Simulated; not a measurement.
# AlInSbN: lattice vibrations and screening, part 4 of 4

This session takes AlInSbN and sets out to relax the cell, relax to small forces and stress and compute the phonons at Γ and, if it has a gap, its response to an electric field.

DFT PBEsol, scalar-relativistic, plane waves, PAW. Earlier steps stand in the parts before. The cell was made up by rule, so the compound may not exist in this form.

## Step 6: Phonons at the zone centre

Input file input.yaml:

```yaml
crystal:
  lattice:
    - [3.2302295824, 0.0, 0.0]
    - [0.0, 4.2847383428, 0.0]
    - [0.0, 0.0, 5.923231845]
  atoms:
    - { symbol: Al, position: [0.0, 0.0, -0.0791651337] }
    - { symbol: In, position: [0.5, 0.5, 0.6214385048] }
    - { symbol: Sb, position: [0.0, 0.5, 0.1957166087] }
    - { symbol: "N", position: [0.5, 0.0, 0.7620100202] }
basis:
  ecutwfc: 420
kpoints:
  mp_grid: { grid: [14, 10, 8] }
hamiltonian:
  xc: pbesol
scf:
  occupations: { method: fermi_dirac, width: 0.15 }
output:
  eigenvalues: true
phonons:
  method: dfpt
  eigenvectors: true
```

Launch:

```bash
$ dft run input.yaml --threads 2 --pin off --max-ram 6144MiB --backend cpu --events-out ev --progress --plain --runs-dir out
```

The program printed:

```text
Warning: RAYON_NUM_THREADS=2 ignored (pool sized by the plan → 2); use --threads N
band count auto-derived: 23 (N_el = 36.0; filled up to band 18; 22 by the electrons, moments and atoms)
zone centre: on kpoints.mp_grid the ground state, and the responses unless they are solved on pairs of k-points, stand on 240 of the mesh's 1120 k-points, reduced under 4 symmetry operations, with k and −k counted as one. Each operation leaves every solved displacement unchanged or reverses it
Engine: dft, x86_64-unknown-linux-gnu
Pseudopotentials: kind: paw
Pseudopotential: Al, paw, valence charge 3, recommended cutoff 420 eV (normal), Al.paw
Pseudopotential: In, paw, valence charge 13, recommended cutoff 420 eV (normal), In.paw
Pseudopotential: Sb, paw, valence charge 15, recommended cutoff 420 eV (normal), Sb.paw
Pseudopotential: N, paw, valence charge 5, recommended cutoff 420 eV (normal), N.paw
Functional definition: PBEsol
  exchange = pbesol_x
  correlation = pbesol_c
Crystal: 4 atoms, lattice volume = 81.982 Å³
Basis set: ecut = 420 eV, 1615 PW (Γ), exchange–correlation on 48×60×80 points (8 copies of the dense FFT grid, shifted against one another)
Bands: 23, of which v1, the nominal top of the filled ones, is band 18 counted from 1 (17 counted from 0)
Symmetry: 4 space group operations
k-points: 240 of 1120 (time reversal used)
Non-local potential: Al, projectors of the file, l = 0: 2, l = 1: 2, l = 2: 1
Non-local potential: In, projectors of the file, l = 0: 2, l = 1: 2, l = 2: 2, l = 3: 2
Non-local potential: Sb, projectors of the file, l = 0: 2, l = 1: 2, l = 2: 2, l = 3: 2
Non-local potential: N, projectors of the file, l = 0: 2, l = 1: 2, l = 2: 1
PAW form: soft (Blöchl's): semilocal exchange-correlation on the pseudo side does not see the compensation charge
PAW frozen core: Al, regenerated for the run's functional, and the local potential with it (the file was generated under x = pbe(κ = 0.804, μ = 0.2195149727645171), c = pbe(β = 0.06672455060314922))
PAW frozen core: In, regenerated for the run's functional, and the local potential with it (the file was generated under x = pbe(κ = 0.804, μ = 0.2195149727645171), c = pbe(β = 0.06672455060314922))
PAW frozen core: Sb, regenerated for the run's functional, and the local potential with it (the file was generated under x = pbe(κ = 0.804, μ = 0.2195149727645171), c = pbe(β = 0.06672455060314922))
PAW frozen core: N, regenerated for the run's functional, and the local potential with it (the file was generated under x = pbe(κ = 0.804, μ = 0.2195149727645171), c = pbe(β = 0.06672455060314922))
PAW one-centre angular grid: Al, 110 points (default); XC on 64 Gauss nodes
PAW one-centre angular grid: In, 590 points (default); XC on 64 Gauss nodes
PAW one-centre angular grid: Sb, 590 points (default); XC on 64 Gauss nodes
PAW one-centre angular grid: N, 110 points (default); XC on 64 Gauss nodes
Initial density: superposition of atomic densities (neutral atoms: chi_scale 0, normalization atom), corrected by the library's trained network
Initial wavefunctions: pseudopotential atomic-orbital guess
Functional: x = pbesol(κ = 0.804, μ = 0.12345679012345678), c = pbesol(β = 0.046)
SCF iter   1: F=—  HF=-12837.177515 eV  |F-HF|=—  |Δ(HF+E_count)|=         —  Δρ=7.58e-3  dr2=5.47e-2  ethr=1.77e-3  ⟨swp⟩=6.2  Hψ=28385  notcnv=0
preconditioner: auto → LDOS  [metal: Δε(μ)=0.008 eV  Ē_g=12.543 eV  σ=0.150 eV  W_gap=0.01  n_scr=16 (ndim 8)  ℏωp=20.9 eV  f_vac=0.033  D(μ)=1.19/eV (n_scr^D=4)  β→1.0]
SCF iter   2: F=—  HF=-12837.167521 eV  |F-HF|=—  |Δ(HF+E_count)|=   9.99e-3  Δρ=3.58e-3  dr2=9.16e-3  ethr=1.52e-4  ⟨swp⟩=2.0  Hψ=10792  notcnv=0
SCF iter   3: F=—  HF=-12837.164936 eV  |F-HF|=—  |Δ(HF+E_count)|=   2.58e-3  Δρ=8.87e-4  dr2=8.56e-4  ethr=2.54e-5  ⟨swp⟩=2.0  Hψ=8667  notcnv=0
SCF iter   4: F=—  HF=-12837.164692 eV  |F-HF|=—  |Δ(HF+E_count)|=   2.45e-4  Δρ=2.58e-4  dr2=7.57e-5  ethr=2.38e-6  ⟨swp⟩=2.0  Hψ=9758  notcnv=0
SCF iter   5: F=—  HF=-12837.164679 eV  |F-HF|=—  |Δ(HF+E_count)|=   1.29e-5  Δρ=6.77e-5  dr2=5.79e-6  ethr=2.10e-7  ⟨swp⟩=2.0  Hψ=9756  notcnv=0
SCF iter   6: F=—  HF=-12837.164674 eV  |F-HF|=—  |Δ(HF+E_count)|=   4.93e-6  Δρ=2.13e-5  dr2=3.78e-7  ethr=1.61e-8  ⟨swp⟩=2.3  Hψ=9083  notcnv=0
SCF iter   7: F=—  HF=-12837.164677 eV  |F-HF|=—  |Δ(HF+E_count)|=   3.33e-6  Δρ=6.12e-6  dr2=1.95e-8  ethr=1.05e-9  ⟨swp⟩=2.3  Hψ=8893  notcnv=0
SCF iter   8: F=—  HF=-12837.164677 eV  |F-HF|=—  |Δ(HF+E_count)|=   6.97e-9  Δρ=1.51e-6  dr2=1.32e-9  ethr=5.43e-11  ⟨swp⟩=2.0  Hψ=9872  notcnv=0
SCF iter   9: F=—  HF=-12837.164677 eV  |F-HF|=—  |Δ(HF+E_count)|=  2.35e-10  Δρ=4.14e-7  dr2=9.53e-11  ethr=3.65e-12  ⟨swp⟩=2.0  Hψ=9859  notcnv=0
SCF iter  10: F=-12837.164677 eV  HF=-12837.164677 eV  |F-HF|=5.46e-12  |Δ(HF+E_count)|=  5.28e-11  Δρ=1.09e-7  dr2=7.85e-12  ethr=1.00e-12  ⟨swp⟩=6.0  Hψ=24585  notcnv=0
SCF 1 converged in 10 iterations: F = -12837.164677 eV  dr2 = 7.85e-12
DFPT response loops at Γ: preconditioner auto → Kerker (q_TF=auto, 2.379 Å⁻¹) (partly filled bands, converged f_vac=0.030); β = 1.00, the filter's whole step (`scf.mixing.beta` (0.50) is not read by the response loops under this deck's `scf.mixing.preconditioner`; to damp them name `kerker` or `kerker_dos`, under which they read `scf.mixing.beta`, and type it under 1.00, their step now; both keys bind the ground state too); Broyden in place of MSR1
SCF converged after 10 iterations
Free energy (F): -12837.164677 eV
Harris-Foulkes:  -12837.164677 eV  (|F-HF|=5.46e-12)
Internal energy: -12837.076970 eV  (E = F + TS)
E sigma→0 (E₀):  -12837.120824 eV
Entropy (-TS):   -0.087707 eV (-21.927 meV/atom)
Fermi energy:    8.949472 eV
--- Per-component energies (eV) ---
  E_band       = -206.960242
  E_kinetic    = 604.478141
  E_local      = -3194.174264  (includes V_loc(G=0)·N_el)
  E_nonlocal   = 789.829066
  E_hartree    = 1357.976422
  E_xc         = -449.883997
  E_vxc        = -301.711324  (∫ρ·V_xc dr)
  E_paw        = -9161.865245  (= ΣΔE_a)
  E_vpaw       = -821.334810  (= ΣTr[D̂ρ^β])
  E_aug_tail   = 0.000110  (compensation charges beyond the density's cutoff)
  E_ewald      = -2784.052202
  E_core_change = 0.614997  (= ΣΔE_core)
  E_smearing   = -0.087707  (= −TS)
  E_closure    = -0.000000  (closes the sum)
  Σ components = -12837.164677   (vs F -12837.164677, Δ=0.00e0)
--- Band table (eV; the first three rows and the last of 240) ---
  k-point 0: bands = ["-19.9207", "-19.8546", "-19.7712", "-19.7579", "-19.7444", "-6.9187", "-6.0299", "-5.8474", "-5.8021", "-5.6863", "-5.3703", "-1.6901", "2.4172", "4.2083", "5.5297", "5.6325", "7.3052", "7.7573", "10.2294", "12.2224", "12.8364", "14.1411", "15.6649"]
  k-point 1: bands = ["-19.9207", "-19.8546", "-19.7712", "-19.7579", "-19.7444", "-6.9187", "-6.0298", "-5.8476", "-5.8024", "-5.6863", "-5.3563", "-1.7448", "2.4726", "4.2325", "5.5316", "5.5330", "7.5112", "7.6732", "10.3201", "12.2300", "12.9770", "13.9618", "15.0576"]
  k-point 2: bands = ["-19.9207", "-19.8545", "-19.7712", "-19.7579", "-19.7444", "-6.9187", "-6.0296", "-5.8483", "-5.8029", "-5.6863", "-5.3216", "-1.8734", "2.6039", "4.2939", "5.3290", "5.5360", "7.4775", "8.0361", "10.5498", "12.2484", "13.1752", "13.3154", "14.4787"]
  k-point 239: bands = ["-19.8902", "-19.8265", "-19.7925", "-19.7693", "-19.7178", "-6.3579", "-6.0111", "-5.8913", "-5.7965", "-5.6792", "-4.7528", "0.8992", "2.5352", "3.2539", "4.5477", "5.1829", "5.3623", "5.9933", "10.5235", "11.6039", "11.7783", "13.3850", "13.9268"]
--- Phonons (Γ-DFPT): 12 representative perturbations + reference, on 240 of 1120 k-points (Σ response iterations 39) ---
  k mesh reduced under 4 symmetry operations, with k and −k counted as one. Each operation leaves every solved displacement unchanged or reverses it
  ASR residual: 2.008e-4 → 0.000e0 eV/Å²; symmetrization residual: 1.019e-5 eV/Å²
  ASR residual per site (eV/Å²): 1.40e-5 3.12e-5 3.60e-5 2.01e-4
  Γ frequencies (cm⁻¹): 0.00 0.00 0.00 71.16 94.24 122.74 136.13 242.06 295.40 349.96 499.96 735.22
  non-analytic LO–TO correction: not included (Born effective charges unavailable; polar crystals: no LO–TO splitting at Γ)
```

Wall time 2.8 min (2 threads of Intel Xeon Platinum 8488C (Sapphire Rapids), shared host); peak memory 1.9 GiB.

Optical levels at the zone centre, without the three acoustic modes (i: imaginary):

```tsv
cm⁻¹	modes
71	1
94	1
123	1
136	1
242	1
295	1
350	1
500	1
735	1
```

Displacements in the lowest optical mode (71 cm⁻¹), eigenvector over the root of the mass, scaled so that the longest move is 1.

```tsv
atom	x	y	z
Al1	-0.18	0.00	0.00
In2	-1.00	0.00	0.00
Sb3	1.00	0.00	0.00
N4	-0.17	0.00	0.00
```

Displacements in the highest mode (735 cm⁻¹), eigenvector over the root of the mass, scaled so that the longest move is 1.

```tsv
atom	x	y	z
Al1	0.50	0.00	0.00
In2	0.00	0.00	0.00
Sb3	0.00	0.00	0.00
N4	-1.00	0.00	0.00
```

## Step 7: Summary of results

What follows sums up all 4 parts. Changes of volume or cell count from the first structure of part 1.

```
                                                               quantity                                                                      value
                                                           relaxed cell  a = 3.230 Å, b = 4.285 Å, c = 5.923 Å, α = 90.00°, β = 90.00°, γ = 90.00°
                                                   space group (0.01 Å)                                                              Pmm2 (No. 25)
                                                                 volume                                                              20.50 Å³/atom
formation energy (elements from runs with the same settings, not shown)                                                              -0.15 eV/atom
                                                     optical modes at Γ                                                             71 to 735 cm⁻¹
```

The cell shrank by 8.3 % in volume on relaxing. The shape changed too: the edges of the input's cell moved by -19.0, +7.4, +5.4 %. No zone-centre mode is imaginary. That tests stability at Γ alone. These runs have no spin-orbit coupling; with Sb it would split and shift bands. For a metal these values are sensitive to the k mesh.
